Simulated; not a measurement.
# NbCl2: one candidate structure

Where does NbCl2 go from the start given, B2Ru type (Pmmn, No. 59)?

Method: DFT PBE, scalar-relativistic, plane waves, PAW.

3 further runs of the same task are left out: 1 that didn't finish, 2 set aside as unsound or not needed.

**1. The structure to begin with**

The structure is orthorhombic, space group Pmmn (No. 59). The conventional cell has a = 3.952 Å, b = 6.407 Å, c = 5.579 Å, α = 90.00°, β = 90.00°, γ = 90.00°. Nb (site symmetry mm2) is surrounded by 8 Cl at 2.99 to 3.11 Å. Cl (site symmetry m) is surrounded by 3 Cl at 2.45 to 2.62 Å and 4 Nb at 2.99 to 3.11 Å.

As a file:

```
CELL_PARAMETERS angstrom
3.95159 0.00000 0.00000
0.00000 6.40669 0.00000
0.00000 0.00000 5.57913
ATOMIC_POSITIONS crystal
Nb 0.00000 0.00000 0.84920
Nb 0.50000 0.50000 0.15080
Cl 0.00000 0.80900 0.36100
Cl 0.00000 0.19100 0.36100
Cl 0.50000 0.30900 0.63900
Cl 0.50000 0.69100 0.63900
```

**2. A first look at the start**

File input.yaml:

```yaml
crystal:
  lattice:
    - [3.951594344, 0.0, 0.0]
    - [0.0, 6.4066861179, 0.0]
    - [0.0, 0.0, 5.5791270929]
  atoms:
    - { symbol: Nb, position: [0.0, 0.0, 0.8492] }
    - { symbol: Nb, position: [0.5, 0.5, 0.1508] }
    - { symbol: Cl, position: [0.0, 0.809, 0.361] }
    - { symbol: Cl, position: [0.0, 0.191, 0.361] }
    - { symbol: Cl, position: [0.5, 0.309, 0.639] }
    - { symbol: Cl, position: [0.5, 0.691, 0.639] }
basis:
  ecutwfc: 420
kpoints:
  mp_grid: { grid: [4, 4, 4] }
hamiltonian:
  xc: pbe
scf:
  occupations: { method: gaussian, width: 0.1 }
  lower_state_search: "off"
output:
  forces: true
  stress: true
  eigenvalues: true
```

The run is started by

```
$ dft run input.yaml --threads 1 --pin off --max-ram 2560MiB --backend cpu --events-out ev --progress --plain --runs-dir out
```

The log of the run, cut to the lines that bear on the results:

```text
Warning: RAYON_NUM_THREADS=1 ignored (pool sized by the plan → 1); use --threads N
[...]
Pseudopotentials: kind: paw
Pseudopotential: Nb, paw, valence charge 13, recommended cutoff 420 eV (normal), Nb.paw
Pseudopotential: Cl, paw, valence charge 7, recommended cutoff 420 eV (normal), Cl.paw
Functional definition: PBE
[...]
Crystal: 6 atoms, lattice volume = 141.245 Å³
Basis set: ecut = 420 eV, 2787 PW (Γ), exchange–correlation on 54×90×80 points (8 copies of the dense FFT grid, shifted against one another)
Bands: 33, of which v1, the nominal top of the filled ones, is band 27 counted from 1 (26 counted from 0)
Symmetry: 8 space group operations
Space group: Pmmn (ITA 59), of the structure as read, at distance tolerance 5.2e-5 Å
[...]
SCF converged after 8 iterations
Free energy (F): -13416.597735 eV
[...]
E sigma→0 (E₀):  -13416.564740 eV
Entropy (-TS):   -0.065989 eV (-10.998 meV/atom)
Fermi energy:    8.027554 eV
[...]
--- Forces (eV/Å), atoms counted from 1 ---
  atom   1  Nb     0.00000000     0.00000000    -0.33523984
  atom   2  Nb     0.00000000     0.00000000     0.33523984
  atom   3  Cl     0.00000000    -2.81003284    -3.70310137
  atom   4  Cl    -0.00000000     2.81003284    -3.70310137
  atom   5  Cl     0.00000000    -2.81003284     3.70310137
  atom   6  Cl     0.00000000     2.81003284     3.70310137
[...]
--- Stress (GPa, compression-positive) ---
       -2.056566       0.000000       0.000000
        0.000000       4.251729       0.000000
        0.000000       0.000000     -11.687119
  P = ⅓ Tr σ = -3.1640 GPa (-31.640 kbar)
--- Band table (eV; the first three rows and the last of 27) ---
[...]
```

Run time: 9 s. Hardware: 1 thread of Arm Neoverse V1, shared host; peak memory 0.4 GiB.

Read-out: pressure -3.2 GPa, largest force 4.65 eV/Å, gap on this mesh none (metal). With stress or forces this large, a rough relaxation on a coarse mesh goes ahead of the careful one.

**3. Coarse relaxation**

input.yaml: that of step 2 with these lines changed.

```diff
@@ -6,4 +6,4 @@
   atoms:
-    - { symbol: Nb, position: [0.0, 0.0, 0.8492] }
-    - { symbol: Nb, position: [0.5, 0.5, 0.1508] }
+    - { symbol: Nb, position: [0.0, 0.0, 0.8492], spin: 2.46 }
+    - { symbol: Nb, position: [0.5, 0.5, 0.1508], spin: 2.46 }
     - { symbol: Cl, position: [0.0, 0.809, 0.361] }
@@ -25 +25,9 @@
   eigenvalues: true
+  populations: true
+magnetization:
+  spin_polarized: true
+relax:
+  adjacent_minimum: "off"
+  f_tol: 0.04
+  max_steps: 70
+  cell: { stress_tol: 0.4 }
```

The run is started by

```
$ dft run input.yaml --threads 1 --pin off --max-ram 2560MiB --backend cpu --events-out ev --progress --plain --runs-dir out
```

The log of the run:

```text
Warning: RAYON_NUM_THREADS=1 ignored (pool sized by the plan → 1); use --threads N
Engine: dft, aarch64-unknown-linux-gnu
Pseudopotentials: kind: paw
Pseudopotential: Nb, paw, valence charge 13, recommended cutoff 420 eV (normal), Nb.paw
Pseudopotential: Cl, paw, valence charge 7, recommended cutoff 420 eV (normal), Cl.paw
Functional definition: PBE
  parameter kappa = 0.804
  parameter beta = 0.06672455060314922
  exchange = pbe_x(kappa = kappa, mu = beta*pi^2/3)
  correlation = pbe_c(beta = beta)
Crystal: 6 atoms, lattice volume = 141.245 Å³
Basis set: ecut = 420 eV, 2787 PW (Γ), exchange–correlation on 54×90×80 points (8 copies of the dense FFT grid, shifted against one another)
Bands: 36, of which v1, the nominal top of the filled ones, is band 27 counted from 1 (26 counted from 0)
Symmetry: 8 space group operations
Space group: Pmmn (ITA 59), of the structure as read, at distance tolerance 5.2e-5 Å
Magnetic group: BNS 59.405 (UNI 503), of the structure as read, at distance tolerance 5.2e-5 Å
k-points: 27 of 64
Non-local potential: Nb, projectors of the file, l = 0: 3, l = 1: 2, l = 2: 2, l = 3: 1
Non-local potential: Cl, projectors of the file, l = 0: 2, l = 1: 2, l = 2: 2
PAW form: soft (Blöchl's): semilocal exchange-correlation on the pseudo side does not see the compensation charge
PAW one-centre angular grid: Nb, 590 points (default); XC on 64 Gauss nodes
PAW one-centre angular grid: Cl, 110 points (default); XC on 64 Gauss nodes
Initial density: superposition of atomic densities (chi_scale 0.1, normalization cell, long waves kept (reshape's long-wave potential 0.09 eV rms))
Starting moments: Σ|m| = 4.92 μB on 2 of 6 sites
Initial wavefunctions: pseudopotential atomic-orbital guess
Functional: x = pbe(κ = 0.804, μ = 0.2195149727645171), c = pbe(β = 0.06672455060314922)
SCF iter   1: F=—  HF=-13422.742616 eV  |F-HF|=—  |Δ(HF+E_count)|=         —  Δρ=6.86e-2 (↑6.41e-2 ↓6.86e-2)  dr2=7.00e1  dr2_m=6.31e-1  M=5.203 μB ∫|m|=5.818 μB  β_m=1.00  ethr=3.10e-3  ⟨swp⟩=6.2  Hψ=7801  notcnv=0
preconditioner: auto → Kerker (q_TF=auto, 2.324 Å⁻¹)  [metal: Δε(μ)=0.052 eV  Ē_g=6.384 eV  σ=0.100 eV  W_gap=0.29  n_scr=34 (ndim 8)  ℏωp=19.3 eV  f_vac=0.005  D(μ)=4.44/eV (n_scr^D=34)]
spin=Collinear: Kerker preconditioning applied to the charge; magnetization (m = ρ↑ − ρ↓) channel mixes plain (no charge-response kernel on spin).
SCF iter   2: F=—  HF=-13417.472346 eV  |F-HF|=—  |Δ(HF+E_count)|=    5.27e0  Δρ=1.71e-2 (↑1.71e-2 ↓1.22e-2)  dr2=1.92e0  dr2_m=1.21e-1  M=5.172 μB ∫|m|=5.330 μB  β_m=0.30  ethr=3.10e-3  ⟨swp⟩=3.0  Hψ=4311  notcnv=0  defer=77
SCF iter   3: F=—  HF=-13417.385005 eV  |F-HF|=—  |Δ(HF+E_count)|=   8.73e-2  Δρ=1.35e-2 (↑1.35e-2 ↓8.74e-3)  dr2=1.08e0  dr2_m=7.03e-2  M=5.399 μB ∫|m|=5.536 μB  β_m=1.00  ethr=3.10e-3  ⟨swp⟩=1.6  Hψ=2263  notcnv=0  defer=50
SCF iter   4: F=—  HF=-13417.340691 eV  |F-HF|=—  |Δ(HF+E_count)|=   4.43e-2  Δρ=5.50e-3 (↑5.50e-3 ↓4.77e-3)  dr2=7.11e-2  dr2_m=1.80e-2  M=5.834 μB ∫|m|=5.975 μB  β_m=1.00  ethr=2.01e-3  ⟨swp⟩=2.0  Hψ=3148  notcnv=0  defer=50
SCF iter   5: F=—  HF=-13417.373483 eV  |F-HF|=—  |Δ(HF+E_count)|=   3.28e-2  Δρ=2.55e-3 (↑2.55e-3 ↓2.19e-3)  dr2=2.28e-2  dr2_m=3.21e-3  M=5.927 μB ∫|m|=6.129 μB  β_m=1.00  ethr=1.32e-4  ⟨swp⟩=2.2  Hψ=3300  notcnv=0  defer=50
SCF iter   6: F=—  HF=-13417.380829 eV  |F-HF|=—  |Δ(HF+E_count)|=   7.35e-3  Δρ=1.87e-3 (↑1.87e-3 ↓9.34e-4)  dr2=1.33e-2  dr2_m=9.49e-4  M=5.970 μB ∫|m|=6.202 μB  β_m=0.30  ethr=4.23e-5  ⟨swp⟩=2.4  Hψ=3445  notcnv=0  defer=50
Mixer restart at iter 6: flushing history
spin-set hold released at iteration 6 (site moments contracting): the magnetisation degrees of freedom join the quasi-Newton model from the next iteration; the mixer history was flushed
SCF iter   7: F=—  HF=-13417.379899 eV  |F-HF|=—  |Δ(HF+E_count)|=   9.29e-4  Δρ=1.14e-3 (↑1.14e-3 ↓6.94e-4)  dr2=4.60e-3  dr2_m=4.09e-4  M=5.973 μB ∫|m|=6.201 μB  β_m=0.59  ethr=2.46e-5  ⟨swp⟩=1.0  Hψ=1932  notcnv=0  defer=49
SCF iter   8: F=—  HF=-13417.381208 eV  |F-HF|=—  |Δ(HF+E_count)|=   1.31e-3  Δρ=4.15e-4 (↑4.15e-4 ↓2.73e-4)  dr2=9.49e-4  dr2_m=5.33e-5  M=5.980 μB ∫|m|=6.210 μB  β_m=0.69  ethr=8.51e-6  ⟨swp⟩=2.4  Hψ=2790  notcnv=0  defer=49
SCF iter   9: F=—  HF=-13417.381801 eV  |F-HF|=—  |Δ(HF+E_count)|=   5.92e-4  Δρ=2.03e-4 (↑2.03e-4 ↓1.41e-4)  dr2=3.00e-4  dr2_m=9.14e-6  M=5.983 μB ∫|m|=6.214 μB  β_m=0.85  ethr=1.76e-6  ⟨swp⟩=2.1  Hψ=2499  notcnv=0  defer=49
SCF iter  10: F=—  HF=-13417.382050 eV  |F-HF|=—  |Δ(HF+E_count)|=   2.50e-4  Δρ=3.64e-5 (↑3.64e-5 ↓3.58e-5)  dr2=1.39e-5  dr2_m=6.69e-7  M=5.984 μB ∫|m|=6.216 μB  β_m=0.91  ethr=5.56e-7  ⟨swp⟩=2.0  Hψ=2928  notcnv=0  defer=49
SCF iter  11: F=—  HF=-13417.382055 eV  |F-HF|=—  |Δ(HF+E_count)|=   4.63e-6  Δρ=1.56e-5 (↑1.56e-5 ↓1.25e-5)  dr2=1.01e-6  dr2_m=1.37e-7  M=5.984 μB ∫|m|=6.215 μB  β_m=0.96  ethr=2.57e-8  ⟨swp⟩=2.0  Hψ=2687  notcnv=0  defer=49
iter 12 did not close the SCF: its close was put off until two iterations running show no level that it waits for move by more than its bar (scf_convergence_deferred on its scf_iter line)
SCF iter  12: F=-13417.382055 eV  HF=-13417.382055 eV  |F-HF|=3.42e-8  |Δ(HF+E_count)|=   6.46e-7  Δρ=4.87e-6 (↑4.87e-6 ↓2.41e-6)  dr2=4.33e-8  dr2_m=8.31e-9  M=5.984 μB ∫|m|=6.215 μB  β_m=0.98  ethr=1.85e-10  ⟨swp⟩=5.9  Hψ=7869  notcnv=0
iter 13 did not close the SCF: its close was put off until two iterations running show no level that it waits for move by more than its bar (scf_convergence_deferred on its scf_iter line)
SCF iter  13: F=-13417.382055 eV  HF=-13417.382055 eV  |F-HF|=2.38e-9  |Δ(HF+E_count)|=   4.52e-8  Δρ=1.02e-6 (↑1.02e-6 ↓6.32e-7)  dr2=3.76e-9  dr2_m=2.39e-10  M=5.984 μB ∫|m|=6.215 μB  β_m=0.99  ethr=8.02e-11  ⟨swp⟩=2.3  Hψ=5918  notcnv=0
SCF iter  14: F=-13417.382055 eV  HF=-13417.382055 eV  |F-HF|=2.04e-10  |Δ(HF+E_count)|=   3.35e-9  Δρ=1.93e-7 (↑1.93e-7 ↓1.78e-7)  dr2=3.08e-10  dr2_m=6.99e-12  M=5.984 μB ∫|m|=6.215 μB  ethr=6.96e-12  ⟨swp⟩=1.1  Hψ=5055  notcnv=0
SCF 1 converged in 14 iterations: F = -13417.382055 eV  dr2 = 3.08e-10
relax step   1: F+E_penalty+E_count = -13417.38205547 eV  Δ(F+E_penalty+E_count) = +0.000e0 eV  max|allowed force component| = 3.751e0 eV/Å  Δτ_max = 0.0000 Å  P = +1.970 GPa  Ω = 141.245 Å³  (14 SCF iters, dr2 threshold 1.00e-7 eV, accepted)
[... from here on, the SCF cycles and remarks between the steps are left out ...]
relax step   2: F+E_penalty+E_count = -13420.75944614 eV  Δ(F+E_penalty+E_count) = -3.377e0 eV  max|allowed force component| = 2.851e0 eV/Å  Δτ_max = 0.1949 Å  P = -1.142 GPa  Ω = 140.054 Å³  energy of the carried Pulay correction = +6.514e-5 eV  (8 SCF iters, dr2 threshold 6.00e-7 eV, accepted)
relax step   3: F+E_penalty+E_count = -13423.17195697 eV  Δ(F+E_penalty+E_count) = -2.413e0 eV  max|allowed force component| = 1.956e0 eV/Å  Δτ_max = 0.1949 Å  P = -1.330 GPa  Ω = 136.320 Å³  energy of the carried Pulay correction = +2.730e-4 eV  (7 SCF iters, dr2 threshold 6.00e-7 eV, accepted)
relax step   4: F+E_penalty+E_count = -13424.65630839 eV  Δ(F+E_penalty+E_count) = -1.484e0 eV  max|allowed force component| = 8.997e-1 eV/Å  Δτ_max = 0.1971 Å  P = +1.255 GPa  Ω = 133.155 Å³  energy of the carried Pulay correction = +4.536e-4 eV  (7 SCF iters, dr2 threshold 6.00e-7 eV, accepted)
relax step   5: F+E_penalty+E_count = -13425.09281277 eV  Δ(F+E_penalty+E_count) = -4.365e-1 eV  max|allowed force component| = 2.732e-1 eV/Å  Δτ_max = 0.1950 Å  P = +2.781 GPa  Ω = 136.940 Å³  energy of the carried Pulay correction = +2.381e-4 eV  (8 SCF iters, dr2 threshold 6.00e-7 eV, accepted)
relax step   6: F+E_penalty+E_count = -13425.16662663 eV  Δ(F+E_penalty+E_count) = -7.381e-2 eV  max|allowed force component| = 1.116e-2 eV/Å  Δτ_max = 0.1350 Å  P = +0.426 GPa  Ω = 138.278 Å³  energy of the carried Pulay correction = +1.633e-4 eV  (8 SCF iters, dr2 threshold 6.00e-7 eV, accepted)
relax step   7: F+E_penalty+E_count = -13425.16897525 eV  Δ(F+E_penalty+E_count) = -2.349e-3 eV  max|allowed force component| = 8.838e-3 eV/Å  Δτ_max = 0.0130 Å  P = -0.022 GPa  Ω = 139.660 Å³  energy of the carried Pulay correction = +8.682e-5 eV  (6 SCF iters, dr2 threshold 6.00e-7 eV, accepted)
relax step   8: F+E_penalty+E_count = -13425.16892249 eV  Δ(F+E_penalty+E_count) = +5.276e-5 eV  max|allowed force component| = 8.837e-3 eV/Å  Δτ_max = 0.0000 Å  P = -0.019 GPa  Ω = 139.660 Å³  stress off target by 7.99e-2 GPa  SCF on the basis re-selected at this cell (its energy is not comparable with the rows above)  (4 SCF iters)
basis re-selected at this cell: Δ(F+E_penalty+E_count) = +5.276e-5 eV, ΔP = +0.002 GPa vs the last step (what re-selecting the basis moved, of the pressure what is left beyond the Pulay correction that the steps carried, after the strain that the cell walked since its last selection, with what the two solves' SCF thresholds leave and, on support functions, any second-order correction that the steps lacked; it is no measure of the basis error at this ecutwfc). The dense FFT grid was sized anew with the basis: this SCF ran on 27×45×36 points, the steps before it on 27×45×40, so part of this shift can come from that change (see relax.cell in the input reference). This SCF's stress stands 7.99e-2 GPa from its target on what of the cell is left free (relax.cell.stress_tol is 4.00e-1 GPa) and its largest allowed force component is 8.84e-3 eV/Å (relax.f_tol is 4.00e-2 eV/Å): within both
SCF converged after 4 iterations
Magnetization: 6.0000 μB (30.0000 up, 24.0000 down)
Absolute magnetization: 6.1336 μB (∫|ρ↑−ρ↓|, with the PAW one-centre terms)
Spin contamination: 0.0305 ħ² per cell (⟨S²⟩ above its minimum at these occupations)
Per-site moments (μB) at R_I (Å): [(1.8981917741114893, 1.06130174989679), (1.8981917741114886, 1.0613017498967898), (0.015093540325964539, 1.0613017498967898), (0.015093540325964773, 1.06130174989679), (0.01509354032596471, 1.06130174989679), (0.015093540325964801, 1.0613017498967903)]
Free energy (F): -13425.168922 eV
Harris-Foulkes:  -13425.168922 eV  (|F-HF|=5.97e-9)
Internal energy: -13425.147296 eV  (E = F + TS)
E sigma→0 (E₀):  -13425.158109 eV
Entropy (-TS):   -0.021626 eV (-3.604 meV/atom)
Fermi energy:    8.752397 eV
--- Per-component energies (eV) ---
  E_band       = -406.917580
  E_kinetic    = 1430.343765
  E_local      = -3175.903752  (includes V_loc(G=0)·N_el)
  E_nonlocal   = 362.361460
  E_hartree    = 1044.787603
  E_xc         = -775.350246
  E_vxc        = -908.524011  (∫ρ·V_xc dr)
  E_paw        = -8786.559750  (= ΣΔE_a)
  E_vpaw       = -204.771813  (= ΣTr[D̂ρ^β])
  E_aug_tail   = 0.000373  (compensation charges beyond the density's cutoff)
  E_ewald      = -3524.826749
  E_smearing   = -0.021626  (= −TS)
  E_closure    = 0.000000  (closes the sum)
  Σ components = -13425.168922   (vs F -13425.168922, Δ=0.00e0)
--- Forces (eV/Å), atoms counted from 1 ---
  atom   1  Nb     0.00000000     0.00000000    -0.00091708
  atom   2  Nb     0.00000000     0.00000000     0.00091708
  atom   3  Cl    -0.00000000    -0.00883726    -0.00093513
  atom   4  Cl    -0.00000000     0.00883726    -0.00093513
  atom   5  Cl    -0.00000000    -0.00883726     0.00093513
  atom   6  Cl    -0.00000000     0.00883726     0.00093513
  max |Σ_I F_I| component: 1.39e-17 eV/Å
--- Stress (GPa, compression-positive) ---
       -0.079911       0.000000       0.000000
        0.000000       0.055433       0.000000
        0.000000       0.000000      -0.033984
  P = ⅓ Tr σ = -0.0195 GPa (-0.195 kbar)
--- Band table (eV; the first three rows and the last of 54) ---
  k-point 0 ↑: bands = ["-47.5473", "-47.5468", "-23.7623", "-23.7594", "-23.7555", "-23.7530", "-23.7495", "-23.7380", "-9.1155", "-8.4255", "-8.3230", "-7.7419", "0.9412", "1.6911", "1.8791", "1.8872", "2.0229", "2.9710", "3.0505", "4.1946", "4.4199", "4.8737", "4.9224", "5.2269", "7.2013", "7.2763", "7.5392", "7.9956", "8.0040", "8.3443", "8.7883", "9.7507", "10.5699", "10.9503", "11.0122", "11.3078"]
[... 3 lines left out ...]
--- Relaxed structure (7 steps of the walk, 7 accepted, 1 SCFs on fresh bases) ---
  F+E_penalty+E_count = -13425.16892249 eV   max|allowed force component| = 8.837e-3 eV/Å   (the final SCF, on the basis selected at the relaxed cell)
  cell:  # Å, volume = 139.6596 Å³
    - [3.9609148238015313, 0.0, 0.0]
    - [0.0, 6.575150076315715, 0.0]
    - [0.0, 0.0, 5.36252825204162]
  atoms:
    - { symbol: Nb, position: [-3.230164893699156e-35, 0.0, 0.7501429503830028] }
    - { symbol: Nb, position: [0.5, 0.5, 0.24985704961699723] }
    - { symbol: Cl, position: [9.487419481493593e-35, 0.7497834729278559, 0.25001012041238924] }
    - { symbol: Cl, position: [-2.6209392948875274e-35, 0.25021652707214403, 0.25001012041238924] }
    - { symbol: Cl, position: [0.5, 0.24978347292785594, 0.7499898795876109] }
    - { symbol: Cl, position: [0.5, 0.7502165270721439, 0.7499898795876109] }
--- Löwdin populations: 6 sites ---
  site symbol       q [e]    m [muB]
     0     Nb     12.3899     2.9395
     1     Nb     12.3899     2.9395
     2     Cl      7.2408    -0.0044
     3     Cl      7.2408    -0.0044
     4     Cl      7.2408    -0.0044
     5     Cl      7.2408    -0.0044
  spilling = 0.004755 (of n_electrons = 54.000000)
```

Wall time 3 min (1 thread of Arm Neoverse V1, shared host); peak memory 0.51 GiB.

Relaxation path:

```
step  E - E(step 1) (eV/cell)  largest force component (eV/Å)  pressure (GPa)  volume (Å³)
   1                   0.0000                          3.7510            1.97       141.24
   2                  -3.3774                          2.8514           -1.14       140.05
   3                  -5.7899                          1.9558           -1.33       136.32
   4                  -7.2743                          0.8997            1.26       133.16
   5                  -7.7108                          0.2732            2.78       136.94
   6                  -7.7846                          0.0112            0.43       138.28
   7                  -7.7869                          0.0088           -0.02       139.66
   8                  -7.7869                          0.0088           -0.02       139.66
```

Step 1 is the start. Step 8 repeats the geometry before it on a plane-wave basis chosen anew for that cell, so its energy need not be comparable with the rows above.

|  | before | after | change |
| --- | --- | --- | --- |
| a (Å) | 3.952 | 3.961 | +0.2 % |
| b (Å) | 6.407 | 6.575 | +2.6 % |
| c (Å) | 5.579 | 5.363 | -3.9 % |
| volume (Å³/atom) | 23.54 | 23.28 | -1.1 % |
| shortest distance (Å) | 2.447 | 2.573 | +5.1 % |
| space group (0.01 Å) | Pmmn | Immm | changed |

The run keeps the 8 symmetry operations of the start, so it could not have lowered the symmetry.

By site:

| atom | moment in the atom's sphere (μB) | Löwdin electrons |
| --- | --- | --- |
| Nb1 | 1.90 | 12.39 |
| Nb2 | 1.90 | 12.39 |
| Cl3 | 0.02 | 7.24 |
| Cl4 | 0.02 | 7.24 |
| Cl5 | 0.02 | 7.24 |
| Cl6 | 0.02 | 7.24 |

The Löwdin counts miss 0.26 of the 54 electrons, which the atomic orbitals do not span, so they are no charges.

(Part 1 of 3 ends here.)
